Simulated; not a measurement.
## C2H2Cl2Ge, SMILES Cl[C]1=[C](Cl)[GeH2]1: harmonic frequencies at the relaxed geometry, step by step

With the Python package of the program (0.2.0).

Contents of `c2h2cl2ge.xyz`:
```text
7

Cl   -0.13240   -2.05860    1.92370
C    -0.08930   -0.78450    0.66740
C    -0.26820   -0.45460   -0.75810
Cl   -0.55910   -1.02010   -2.35560
Ge    0.27060    0.94610    0.26110
H    -0.91000    1.97510    0.31790
H     1.74970    1.32860   -0.10200
```

Interactive session:
```pycon
>>> import itertools
>>> import dft
>>> from ase import Atoms
>>> from ase.data import atomic_numbers, covalent_radii
>>> from ase.thermochemistry import IdealGasThermo
>>> import numpy as np
>>> params = {
...     'basis': 'def2-SVP',
...     'functional': 'b3lyp',
... }
>>> system = dft.Crystal.molecule_from_extxyz('c2h2cl2ge.xyz')
>>> calc = (
...     system.calculation()
...     .basis(gaussian=params['basis'])
...     .functional(params['functional'])
... )
>>> symbols = [site.symbol for site in system.cartesian_sites]
>>> start = np.array([site.position_ang for site in system.cartesian_sites], dtype=float)
>>> def progress(event):
...     if event['event'] == 'relax_step':
...         row = event['data']
...         print(f'step {row["step"]:3d}  E = {row["lagrangian_ev"]:.6f} eV  largest force component {row["allowed_force_max_ev_ang"]:.4f} eV/A')
...
>>> r = calc.relax(force_tolerance=0.003, max_steps=100).session().plan().execute(on_event=progress).report
step   1  E = -83651.643085 eV  largest force component 4.5325 eV/A
step   2  E = -83652.606773 eV  largest force component 2.0903 eV/A
step   3  E = -83652.829501 eV  largest force component 1.7244 eV/A
step   4  E = -83652.863790 eV  largest force component 0.2407 eV/A
step   5  E = -83652.870112 eV  largest force component 0.0542 eV/A
step   6  E = -83652.871615 eV  largest force component 0.0208 eV/A
step   7  E = -83652.871689 eV  largest force component 0.0084 eV/A
step   8  E = -83652.871694 eV  largest force component 0.0005 eV/A
>>> end = np.array(r['positions_ang'])
>>> # pairs closer than 1.2 times the sum of covalent radii, before or after
>>> radius = [covalent_radii[atomic_numbers[s]] for s in symbols]
>>> span = lambda where, i, j: np.linalg.norm(where[i] - where[j])
>>> bonded = [(i, j) for i, j in itertools.combinations(range(len(symbols)), 2) if min(span(start, i, j), span(end, i, j)) < 1.2 * (radius[i] + radius[j])]
>>> print('pair        before    after (A)')
pair        before    after (A)
>>> for i, j in bonded:
...     print(f'{symbols[i]}{i}-{symbols[j]}{j}'.ljust(10), f'{span(start, i, j):8.4f} {span(end, i, j):8.4f}')
...
Cl0-C1       1.7898   1.7180
C1-C2        1.4741   1.3317
C1-Ge4       1.8137   1.9357
C2-Cl3       1.7194   1.7180
C2-Ge4       1.8141   1.9358
Ge4-H5       1.5671   1.5380
Ge4-H6       1.5703   1.5380
>>> # frequencies need a stationary point, so they are taken at the relaxed geometry
>>> minimum = dft.Crystal.molecule()
>>> for symbol, place in zip(symbols, end):
...     minimum = minimum.atom(symbol, place.tolist())
...
>>> vibrating = (
...     minimum.calculation()
...     .basis(gaussian=params['basis'])
...     .functional(params['functional'])
...     .phonons(temperatures=(100, 500, 100))
... )
>>> vib = vibrating.run(threads=1, backend='cpu').report['vibrations']
>>> sums = vib['harmonic_sums']
>>> modes = [m['omega_inv_cm'] for m in sums['modes_at_gamma'] if m['rigid_motion'] == 'no']
>>> print('frequencies (1/cm):', ' '.join(f'{w:.0f}' for w in modes))
frequencies (1/cm): 125 174 204 376 421 544 547 566 612 800 883 917 1674 2131 2141
>>> print('imaginary modes:', sum(w < 0 for w in modes), ' zero-point energy:', round(sums['zero_point_energy_ev'], 4), 'eV')
imaginary modes: 0  zero-point energy: 0.751 eV
>>> # rigid rotor and ideal gas, symmetry number taken as one
>>> gas = IdealGasThermo(vib_energies=[w / 8065.544 for w in modes if w > 0], geometry='linear' if len(modes) == 3 * len(symbols) - 5 else 'nonlinear',
...                      atoms=Atoms(symbols, positions=end), symmetrynumber=1, spin=0.0)
>>> print(f'H(298 K) - E = {gas.get_enthalpy(298.15, verbose=False):.4f} eV')
H(298 K) - E = 0.9456 eV
>>> print(f'S(298 K, 1 bar) = {96485.33 * gas.get_entropy(298.15, 1e5, verbose=False):.1f} J/(mol K) with symmetry number 1')
S(298 K, 1 bar) = 345.8 J/(mol K) with symmetry number 1
```

Total energies depend on the basis set; only differences at equal settings carry meaning. The frequencies are harmonic and unscaled, in a modest basis. The result belongs to the one conformer reached from this start, and soft torsions count as harmonic oscillators. b3lyp holds the VWN-RPA fit, as in Gaussian; the form of ORCA and Turbomole is b3lyp5. The entropy takes a symmetry number of 1; a symmetric molecule's is lower by R ln(sigma). It ran for 2.9 min on 1 thread of Arm Neoverse V2 (shared host), peak memory 0.39 GiB.
